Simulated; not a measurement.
# Monolayer GaAs (honeycomb type, a generated structure) with one Ga vacancy in a 2 × 2 cell: relaxation and tunnelling images, part 2 of 3

Aim: relax monolayer GaAs (honeycomb type, a generated structure) with one Ga vacancy in a 2 × 2 cell, then simulate its STM images at several biases.

DFT PBE+D3(BJ), scalar-relativistic, plane waves, PAW. The steps go on from the part before.

## (4) Relaxing the atoms

File input.yaml:

```yaml
crystal:
  lattice:
    - [8.0478976182, 0.0, 0.0]
    - [-4.0239488091, 6.9696837844, 0.0]
    - [0.0, 0.0, 20.5921959019]
  atoms:
    - { symbol: Ga, position: [0.1666666667, 0.8333333333, 0.5143791343] }
    - { symbol: Ga, position: [0.6666666667, 0.3333333333, 0.5143791343] }
    - { symbol: Ga, position: [0.6666666667, 0.8333333333, 0.5143791343] }
    - { symbol: As, position: [0.3333333333, 0.1666666667, 0.4856208657], spin: 0.5 }
    - { symbol: As, position: [0.3333333333, 0.6666666667, 0.4856208657], spin: 0.5 }
    - { symbol: As, position: [0.8333333333, 0.1666666667, 0.4856208657], spin: 0.5 }
    - { symbol: As, position: [0.8333333333, 0.6666666667, 0.4856208657] }
basis:
  ecutwfc: 420.0
  fft_grid_basis: typed
kpoints:
  mp_grid: { grid: [6, 6, 1] }
hamiltonian:
  xc: pbe
  dispersion: d3bj
  pseudopotentials: { kind: paw }
scf:
  occupations: { method: gaussian, width: 0.05 }
output:
  forces: true
  eigenvalues: true
  populations: true
efield:
  axis: 3
  dipole_correction: true
  ramp_width: 0.04
magnetization:
  spin_polarized: true
relax:
  adjacent_minimum: "off"
  f_tol: 0.04
  max_steps: 40
```

Launch:

```sh
dft run input.yaml --threads 4 --pin off --max-ram 8847MiB --backend cpu --events-out ev --progress --plain --runs-dir out
```

The program printed:

```text
Warning: RAYON_NUM_THREADS=4 ignored (pool sized by the plan → 4); use --threads N
Engine: dft, aarch64-unknown-linux-gnu
Pseudopotentials: kind: paw
Pseudopotential: Ga, paw, valence charge 13, recommended cutoff 420 eV (normal), Ga.paw
Pseudopotential: As, paw, valence charge 15, recommended cutoff 420 eV (normal), As.paw
Functional definition: PBE
  parameter kappa = 0.804
  parameter beta = 0.06672455060314922
  exchange = pbe_x(kappa = kappa, mu = beta*pi^2/3)
  correlation = pbe_c(beta = beta)
Crystal: 7 atoms, lattice volume = 1155.043 Å³
Basis set: ecut = 420 eV, 22671 PW (Γ), exchange–correlation on 108×108×288 points (8 copies of the dense FFT grid, shifted against one another)
Bands: 61, of which v1, the nominal top of the filled ones, is band 50 counted from 1 (49 counted from 0)
Symmetry: 6 space group operations
k-points: 7 of 36 (time reversal used)
Non-local potential: Ga, projectors of the file, l = 0: 2, l = 1: 2, l = 2: 3, l = 3: 1
Non-local potential: As, projectors of the file, l = 0: 2, l = 1: 2, l = 2: 3, l = 3: 1
PAW form: soft (Blöchl's): semilocal exchange-correlation on the pseudo side does not see the compensation charge
PAW one-centre angular grid: Ga, 590 points (default); XC on 64 Gauss nodes
PAW one-centre angular grid: As, 590 points (default); XC on 64 Gauss nodes
Initial density: superposition of atomic densities (neutral atoms: chi_scale 0, normalization atom)
Starting moments: Σ|m| = 1.5 μB on 3 of 7 sites
Initial wavefunctions: pseudopotential atomic-orbital guess
Functional: x = pbe(κ = 0.804, μ = 0.2195149727645171), c = pbe(β = 0.06672455060314922)
iter 1 solved again at ethr=2.77e-3 eV; its pass at ethr=3.10e-3 eV (dr2=2.74e0 eV) is discarded
SCF iter   1: F=—  HF=-30771.816993 eV  |F-HF|=—  |Δ(HF+E_count)|=         —  Δρ=1.13e-2 (↑1.12e-2 ↓1.13e-2)  dr2=2.74e0  dr2_m=9.17e-1  M=0.271 μB ∫|m|=0.336 μB  β_m=0.30  ethr=2.77e-3  p=-0.000 e·Å  D=-2.01e-7 V/Å  ΔV_dip=0.00 eV  dr2_dipole=6.68e-2  V_vac-E_F(+/−)=6.15/6.15 eV  ⟨swp⟩=1.0  Hψ=4702  notcnv=0
efield: sawtooth ramp at fractional position 0.9800 (placed from the atoms, in the widest stretch of the axis that holds none; the zero of the levels goes with the place), width 0.0400; the density the first Hamiltonian is built on has a dipole p = -0.000 e·Å; the dipole correction subtracts the counter field D = -2.01e-7 V/Å, which shifts the + side's vacuum level by +0.00 eV against the − side's; the planar-averaged density in the ramp window peaks in size at 3.4e-6 e/Å³
preconditioner: auto → LDOS  [metal: Δε(μ)=0.045 eV  Ē_g=12.941 eV  σ=0.050 eV  W_gap=0.47  n_scr=124 (ndim 8)  ℏωp=8.4 eV  f_vac=0.762  D(μ)=5.93/eV (n_scr^D=24)]
spin=Collinear: LDOS preconditioning applied to the charge; magnetization (m = ρ↑ − ρ↓) channel mixes plain (no charge-response kernel on spin).
SCF iter   2: F=—  HF=-30771.386881 eV  |F-HF|=—  |Δ(HF+E_count)|=   4.30e-1  Δρ=7.71e-3 (↑7.71e-3 ↓7.67e-3)  dr2=9.73e-1  dr2_m=4.54e-1  M=0.257 μB ∫|m|=0.315 μB  β_m=0.30  ethr=2.77e-3  p=0.107 e·Å  D=1.68e-2 V/Å  ΔV_dip=-0.35 eV  dr2_dipole=9.33e-3  V_vac-E_F(+/−)=5.68/6.03 eV  ⟨swp⟩=3.1  Hψ=1537  notcnv=0  defer=14  κ⁻¹=1.0e0(r=1)
SCF iter   3: F=—  HF=-30771.215855 eV  |F-HF|=—  |Δ(HF+E_count)|=   1.71e-1  Δρ=4.92e-3 (↑4.92e-3 ↓4.76e-3)  dr2=1.56e-1  dr2_m=2.24e-1  M=0.271 μB ∫|m|=0.322 μB  β_m=0.30  ethr=9.82e-4  p=0.203 e·Å  D=3.18e-2 V/Å  ΔV_dip=-0.66 eV  dr2_dipole=1.34e-3  V_vac-E_F(+/−)=5.15/5.81 eV  ⟨swp⟩=3.1  Hψ=1189  notcnv=0  defer=70  κ⁻¹=1.9e-2(r=2)
SCF iter   4: F=—  HF=-30771.213591 eV  |F-HF|=—  |Δ(HF+E_count)|=   2.26e-3  Δρ=3.29e-3 (↑3.25e-3 ↓3.29e-3)  dr2=2.03e-2  dr2_m=1.11e-1  M=0.287 μB ∫|m|=0.334 μB  β_m=0.30  ethr=1.58e-4  p=0.191 e·Å  D=2.99e-2 V/Å  ΔV_dip=-0.62 eV  dr2_dipole=3.98e-4  V_vac-E_F(+/−)=5.01/5.62 eV  ⟨swp⟩=3.3  Hψ=1209  notcnv=0  defer=84  κ⁻¹=8.0e-4(r=3)
SCF iter   5: F=—  HF=-30771.222776 eV  |F-HF|=—  |Δ(HF+E_count)|=   9.19e-3  Δρ=2.31e-3 (↑2.31e-3 ↓2.29e-3)  dr2=9.10e-3  dr2_m=5.48e-2  M=0.292 μB ∫|m|=0.336 μB  β_m=0.30  ethr=2.05e-5  p=0.206 e·Å  D=3.23e-2 V/Å  ΔV_dip=-0.67 eV  dr2_dipole=3.90e-5  V_vac-E_F(+/−)=4.92/5.59 eV  ⟨swp⟩=2.1  Hψ=1330  notcnv=0  defer=84  κ⁻¹=4.7e-4(r=4)
SCF iter   6: F=—  HF=-30771.227181 eV  |F-HF|=—  |Δ(HF+E_count)|=   4.40e-3  Δρ=1.61e-3 (↑1.60e-3 ↓1.61e-3)  dr2=1.66e-3  dr2_m=2.71e-2  M=0.293 μB ∫|m|=0.337 μB  β_m=0.76  ethr=9.19e-6  p=0.199 e·Å  D=3.12e-2 V/Å  ΔV_dip=-0.64 eV  dr2_dipole=4.47e-5  V_vac-E_F(+/−)=4.93/5.57 eV  ⟨swp⟩=2.0  Hψ=1016  notcnv=0  defer=84
Mixer restart at iter 6: flushing history
spin-set hold released at iteration 6 (site moments contracting): the magnetisation degrees of freedom join the quasi-Newton model from the next iteration; the mixer history was flushed
SCF iter   7: F=—  HF=-30771.227219 eV  |F-HF|=—  |Δ(HF+E_count)|=   3.87e-5  Δρ=4.23e-4 (↑4.18e-4 ↓4.23e-4)  dr2=8.35e-4  dr2_m=1.76e-3  M=0.299 μB ∫|m|=0.346 μB  β_m=0.43  ethr=1.68e-6  p=0.201 e·Å  D=3.14e-2 V/Å  ΔV_dip=-0.65 eV  dr2_dipole=1.46e-5  V_vac-E_F(+/−)=4.92/5.57 eV  ⟨swp⟩=2.0  Hψ=990  notcnv=0  defer=84
density mixer auto → msr1: a metal under ldos (density of states about μ 0.74 of a free-electron gas's, 124 screened modes)
SCF iter   8: F=—  HF=-30771.228340 eV  |F-HF|=—  |Δ(HF+E_count)|=   1.12e-3  Δρ=3.63e-4 (↑3.62e-4 ↓3.63e-4)  dr2=2.44e-4  dr2_m=1.37e-3  M=0.320 μB ∫|m|=0.379 μB  β_m=0.71  ethr=8.44e-7  p=0.202 e·Å  D=3.16e-2 V/Å  ΔV_dip=-0.65 eV  dr2_dipole=1.55e-6  V_vac-E_F(+/−)=4.92/5.57 eV  ⟨swp⟩=2.0  Hψ=974  notcnv=0  defer=84
SCF iter   9: F=—  HF=-30771.232272 eV  |F-HF|=—  |Δ(HF+E_count)|=   3.93e-3  Δρ=9.57e-5 (↑9.57e-5 ↓8.84e-5)  dr2=3.07e-5  dr2_m=8.66e-5  M=0.367 μB ∫|m|=0.432 μB  β_m=0.85  ethr=2.46e-7  p=0.202 e·Å  D=3.17e-2 V/Å  ΔV_dip=-0.65 eV  dr2_dipole=2.16e-7  V_vac-E_F(+/−)=4.92/5.58 eV  ⟨swp⟩=2.9  Hψ=1419  notcnv=0  defer=84
SCF iter  10: F=—  HF=-30771.232604 eV  |F-HF|=—  |Δ(HF+E_count)|=   3.32e-4  Δρ=9.97e-5 (↑9.97e-5 ↓8.91e-5)  dr2=1.28e-5  dr2_m=9.24e-5  M=0.405 μB ∫|m|=0.474 μB  β_m=0.93  ethr=3.10e-8  p=0.202 e·Å  D=3.17e-2 V/Å  ΔV_dip=-0.65 eV  dr2_dipole=4.90e-8  V_vac-E_F(+/−)=4.92/5.57 eV  ⟨swp⟩=14.8  Hψ=4167  notcnv=0
SCF iter  11: F=—  HF=-30771.233054 eV  |F-HF|=—  |Δ(HF+E_count)|=   4.50e-4  Δρ=1.06e-4 (↑1.06e-4 ↓9.25e-5)  dr2=2.18e-5  dr2_m=1.00e-4  M=0.451 μB ∫|m|=0.526 μB  β_m=0.96  ethr=1.29e-8  p=0.203 e·Å  D=3.17e-2 V/Å  ΔV_dip=-0.65 eV  dr2_dipole=3.44e-8  V_vac-E_F(+/−)=4.92/5.57 eV  ⟨swp⟩=8.1  Hψ=3441  notcnv=0
SCF iter  12: F=-30771.234283 eV  HF=-30771.234203 eV  |F-HF|=8.00e-5  |Δ(HF+E_count)|=   1.15e-3  Δρ=7.38e-5 (↑7.38e-5 ↓6.01e-5)  dr2=3.51e-5  dr2_m=4.57e-5  M=0.557 μB ∫|m|=0.651 μB  β_m=0.98  ethr=1.29e-8  p=0.203 e·Å  D=3.18e-2 V/Å  ΔV_dip=-0.65 eV  dr2_dipole=8.46e-8  V_vac-E_F(+/−)=4.91/5.56 eV  ⟨swp⟩=10.7  Hψ=4032  notcnv=0
SCF iter  13: F=-30771.234492 eV  HF=-30771.234482 eV  |F-HF|=1.01e-5  |Δ(HF+E_count)|=   2.79e-4  Δρ=3.92e-5 (↑3.92e-5 ↓3.56e-5)  dr2=2.11e-5  dr2_m=1.24e-5  M=0.599 μB ∫|m|=0.717 μB  β_m=0.89  ethr=1.29e-8  p=0.202 e·Å  D=3.17e-2 V/Å  ΔV_dip=-0.65 eV  dr2_dipole=2.89e-7  V_vac-E_F(+/−)=4.89/5.55 eV  ⟨swp⟩=10.5  Hψ=3588  notcnv=0
SCF iter  14: F=-30771.234515 eV  HF=-30771.234514 eV  |F-HF|=1.08e-6  |Δ(HF+E_count)|=   3.20e-5  Δρ=6.18e-6 (↑6.18e-6 ↓6.07e-6)  dr2=2.03e-7  dr2_m=3.66e-7  M=0.592 μB ∫|m|=0.705 μB  β_m=0.94  ethr=1.29e-8  p=0.203 e·Å  D=3.17e-2 V/Å  ΔV_dip=-0.65 eV  dr2_dipole=1.12e-8  V_vac-E_F(+/−)=4.90/5.55 eV  ⟨swp⟩=9.9  Hψ=3289  notcnv=0
SCF iter  15: F=-30771.234516 eV  HF=-30771.234515 eV  |F-HF|=6.31e-7  |Δ(HF+E_count)|=   7.80e-7  Δρ=6.68e-6 (↑6.57e-6 ↓6.68e-6)  dr2=3.37e-7  dr2_m=4.29e-7  M=0.594 μB ∫|m|=0.709 μB  β_m=0.94  ethr=2.05e-10  p=0.202 e·Å  D=3.17e-2 V/Å  ΔV_dip=-0.65 eV  dr2_dipole=1.32e-8  V_vac-E_F(+/−)=4.90/5.55 eV  ⟨swp⟩=7.5  Hψ=2779  notcnv=0
SCF iter  16: F=-30771.234516 eV  HF=-30771.234516 eV  |F-HF|=3.93e-8  |Δ(HF+E_count)|=   1.25e-6  Δρ=1.42e-6 (↑1.42e-6 ↓8.03e-7)  dr2=2.57e-8  dr2_m=1.08e-8  M=0.593 μB ∫|m|=0.707 μB  ethr=2.05e-10  p=0.203 e·Å  D=3.17e-2 V/Å  ΔV_dip=-0.65 eV  dr2_dipole=9.75e-10  V_vac-E_F(+/−)=4.90/5.55 eV  ⟨swp⟩=6.7  Hψ=2674  notcnv=0
at 1 of the mixer's solves, the last at iteration 11, it left a direction of its history that read negative out of its fit and stepped the other way along it
SCF 1 converged in 16 iterations: F = -30771.234516 eV  dr2 = 2.57e-8
relax step   1: F+E_penalty+E_count = -30771.23451632 eV  Δ(F+E_penalty+E_count) = +0.000e0 eV  max|allowed force component| = 2.861e-1 eV/Å  Δτ_max = 0.0000 Å  (16 SCF iters, dr2 threshold 4.00e-5 eV, accepted)
[... from here on, the SCF cycles and remarks between the steps are left out ...]
relax step   2: F+E_penalty+E_count = -30771.31383079 eV  Δ(F+E_penalty+E_count) = -7.931e-2 eV  max|allowed force component| = 1.851e-1 eV/Å  Δτ_max = 0.0830 Å  (8 SCF iters, dr2 threshold 5.12e-6 eV, accepted)
relax step   3: F+E_penalty+E_count = -30771.37495620 eV  Δ(F+E_penalty+E_count) = -6.113e-2 eV  max|allowed force component| = 2.134e-1 eV/Å  Δτ_max = 0.1953 Å  (10 SCF iters, dr2 threshold 2.14e-6 eV, accepted)
relax step   4: F+E_penalty+E_count = -30771.42980011 eV  Δ(F+E_penalty+E_count) = -5.484e-2 eV  max|allowed force component| = 1.235e-1 eV/Å  Δτ_max = 0.1951 Å  (8 SCF iters, dr2 threshold 1.91e-5 eV, accepted)
relax step   5: F+E_penalty+E_count = -30771.44884183 eV  Δ(F+E_penalty+E_count) = -1.904e-2 eV  max|allowed force component| = 9.479e-2 eV/Å  Δτ_max = 0.2000 Å  (10 SCF iters, dr2 threshold 5.11e-6 eV, accepted)
relax step   6: F+E_penalty+E_count = -30771.47664915 eV  Δ(F+E_penalty+E_count) = -2.781e-2 eV  max|allowed force component| = 8.855e-2 eV/Å  Δτ_max = 0.1969 Å  (12 SCF iters, dr2 threshold 3.01e-6 eV, accepted)
relax step   7: F+E_penalty+E_count = -30771.52257577 eV  Δ(F+E_penalty+E_count) = -4.593e-2 eV  max|allowed force component| = 1.447e-1 eV/Å  Δτ_max = 0.1962 Å  (11 SCF iters, dr2 threshold 4.62e-6 eV, accepted)
relax step   8: F+E_penalty+E_count = -30771.58085411 eV  Δ(F+E_penalty+E_count) = -5.828e-2 eV  max|allowed force component| = 7.052e-2 eV/Å  Δτ_max = 0.1951 Å  (8 SCF iters, dr2 threshold 1.83e-5 eV, accepted)
relax step   9: F+E_penalty+E_count = -30771.55972169 eV  Δ(F+E_penalty+E_count) = +2.113e-2 eV  max|allowed force component| = 2.259e-1 eV/Å  Δτ_max = 0.1958 Å  (11 SCF iters, rejected (line search))
relax step  10: F+E_penalty+E_count = -30771.59541157 eV  Δ(F+E_penalty+E_count) = -1.456e-2 eV  max|allowed force component| = 3.450e-2 eV/Å  Δτ_max = 0.0979 Å  (11 SCF iters, accepted)
SCF converged after 11 iterations
Stability not checked: this state was not tested for a lower state beside it, because the mixer in use, unlike msr1, does not test its closes by its own steps (another_mixer; see scf.mixing.algorithm and scf.lower_state_search)
Magnetization: 0.0000 μB (49.5000 up, 49.5000 down)
Absolute magnetization: 0.0000 μB (∫|ρ↑−ρ↓|, with the PAW one-centre terms)
Spin contamination: 0.0000 ħ² per cell (⟨S²⟩ above its minimum at these occupations)
Per-site moments (μB) at R_I (Å): [(-3.0854728784140865e-7, 1.0116020084501216), (-3.085472880634282e-7, 1.0116020084501212), (-3.0854728779419424e-7, 1.0116020084501218), (3.2985431960939947e-6, 1.0116020084501218), (3.298543196072087e-6, 1.0116020084501216), (3.2985431960881594e-6, 1.0116020084501212), (-2.6527100536751895e-7, 1.0292186467944489)]
Free energy (F): -30771.595412 eV
Harris-Foulkes:  -30771.595412 eV  (|F-HF|=1.86e-10)
Internal energy: -30771.592309 eV  (E = F + TS)
E sigma→0 (E₀):  -30771.593860 eV
Entropy (-TS):   -0.003103 eV (-0.443 meV/atom)
Fermi energy:    -3.428733 eV
Dipole field:    D = 0.017748 V/Å  (p = 0.113288 e·Å, saw-weighted, corrected)
Work function:   Φ+ = 5.0762 eV   Φ− = 5.4416 eV
Levels:          The Fermi level and band energies are counted from a zero that moves with the ramp; work functions are not
--- Per-component energies (eV) ---
  E_band       = -2292.726388
  E_kinetic    = 743.201058
  E_local      = -56990.413973  (includes V_loc(G=0)·N_el)
  E_nonlocal   = -1413.584378
  E_hartree    = 28069.773748
  E_xc         = -514.757547
  E_vxc        = -477.304169  (∫ρ·V_xc dr)
  E_paw        = -13300.294693  (= ΣΔE_a)
  E_vpaw       = -294.273091  (= ΣTr[D̂ρ^β])
  E_aug_tail   = -0.000327  (compensation charges beyond the density's cutoff)
  E_efield     = 0.001005  (sawtooth field / dipole correction)
  E_vefield    = 0.101020  (∫n·V_field dr)
  E_ewald      = 12635.303439
  E_disp       = -0.820641  (pairwise vdW)
  E_smearing   = -0.003103  (= −TS)
  E_closure    = -0.000000  (closes the sum)
  Σ components = -30771.595412   (vs F -30771.595412, Δ=0.00e0)
--- Forces (eV/Å), atoms counted from 1 ---
  atom   1  Ga    -0.01867463    -0.01078180    -0.02834050
  atom   2  Ga    -0.00000000     0.02156361    -0.02834050
  atom   3  Ga     0.01867463    -0.01078180    -0.02834050
  atom   4  As     0.02910292    -0.01680258     0.03450553
  atom   5  As     0.00000000     0.03360515     0.03450553
  atom   6  As    -0.02910292    -0.01680258     0.03450553
  atom   7  As    -0.00000000     0.00000000    -0.01849136
  max |Σ_I F_I| component: 3.73e-6 eV/Å
--- Band table (eV; the first three rows and the last of 14) ---
  k-point 0 ↑: bands = ["-38.4539", "-38.4533", "-38.4533", "-38.4398", "-38.4398", "-38.4388", "-38.3889", "-38.3884", "-38.3884", "-38.3150", "-38.3150", "-38.3147", "-38.3052", "-38.3049", "-38.3049", "-38.1478", "-38.1478", "-38.0859", "-38.0859", "-38.0665", "-17.9584", "-17.9246", "-17.9246", "-17.8831", "-17.8831", "-17.8682", "-17.8600", "-17.8451", "-17.8451", "-17.8403", "-17.8241", "-17.8241", "-17.7861", "-17.7861", "-17.7769", "-14.1424", "-13.0917", "-13.0317", "-13.0317", "-8.9854", "-8.9854", "-6.9479", "-4.9232", "-4.9232", "-4.7720", "-4.7430", "-4.7104", "-4.1244", "-4.1244", "-2.6106", "-2.6106", "-1.7670", "-0.8868", "-0.8868", "-0.2171", "-0.2171", "-0.0960", "1.1664", "1.4778", "1.8969", "1.9999"]
[... 3 lines left out ...]
--- Relaxed structure (10 steps of the walk, 9 accepted, 0 SCFs on fresh bases) ---
  F+E_penalty+E_count = -30771.59541157 eV   max|allowed force component| = 3.450e-2 eV/Å
  atoms:
    - { symbol: Ga, position: [0.1707124145898479, 0.8353562072949238, 0.509203916692961] }
    - { symbol: Ga, position: [0.6646437927050761, 0.3292875854101521, 0.509203916692961] }
    - { symbol: Ga, position: [0.6646437927050761, 0.8353562072949238, 0.509203916692961] }
    - { symbol: As, position: [0.33301131366523695, 0.1669886863347632, 0.4694285593493476] }
    - { symbol: As, position: [0.33301131366523684, 0.6660226273304736, 0.4694285593493476] }
    - { symbol: As, position: [0.8339773726695263, 0.1669886863347632, 0.4694285593493476] }
    - { symbol: As, position: [0.8333333333333335, 0.6666666666666667, 0.5497234375730756] }
--- Löwdin populations: 7 sites ---
  site symbol       q [e]    m [muB]
     0     Ga     12.8578    -0.0000
     1     Ga     12.8578    -0.0000
     2     Ga     12.8578    -0.0000
     3     As     15.0208     0.0000
     4     As     15.0208     0.0000
     5     As     15.0208     0.0000
     6     As     15.1075    -0.0000
  spilling = 0.002593 (of n_electrons = 99.000000)
```

Run time: 8.9 min. Hardware: 4 threads of Arm Neoverse N1, shared host; peak memory 2.3 GiB.

Relaxation path:

```csv
step,E - E(step 1) (eV/cell),largest force component (eV/Å)
1,0.0000,0.2861
2,-0.0793,0.1851
3,-0.1404,0.2134
4,-0.1953,0.1235
5,-0.2143,0.0948
6,-0.2421,0.0885
7,-0.2881,0.1447
8,-0.3463,0.0705
9,-0.3252,0.2259
10,-0.3609,0.0345
```

Step 1 is the start. Step 9 was tried and not accepted.

From the log: work function 5.08 eV (top face), 5.44 eV (bottom face); dipole along +c 0.113 e·Å per cell.

[end of part 2 of 3]
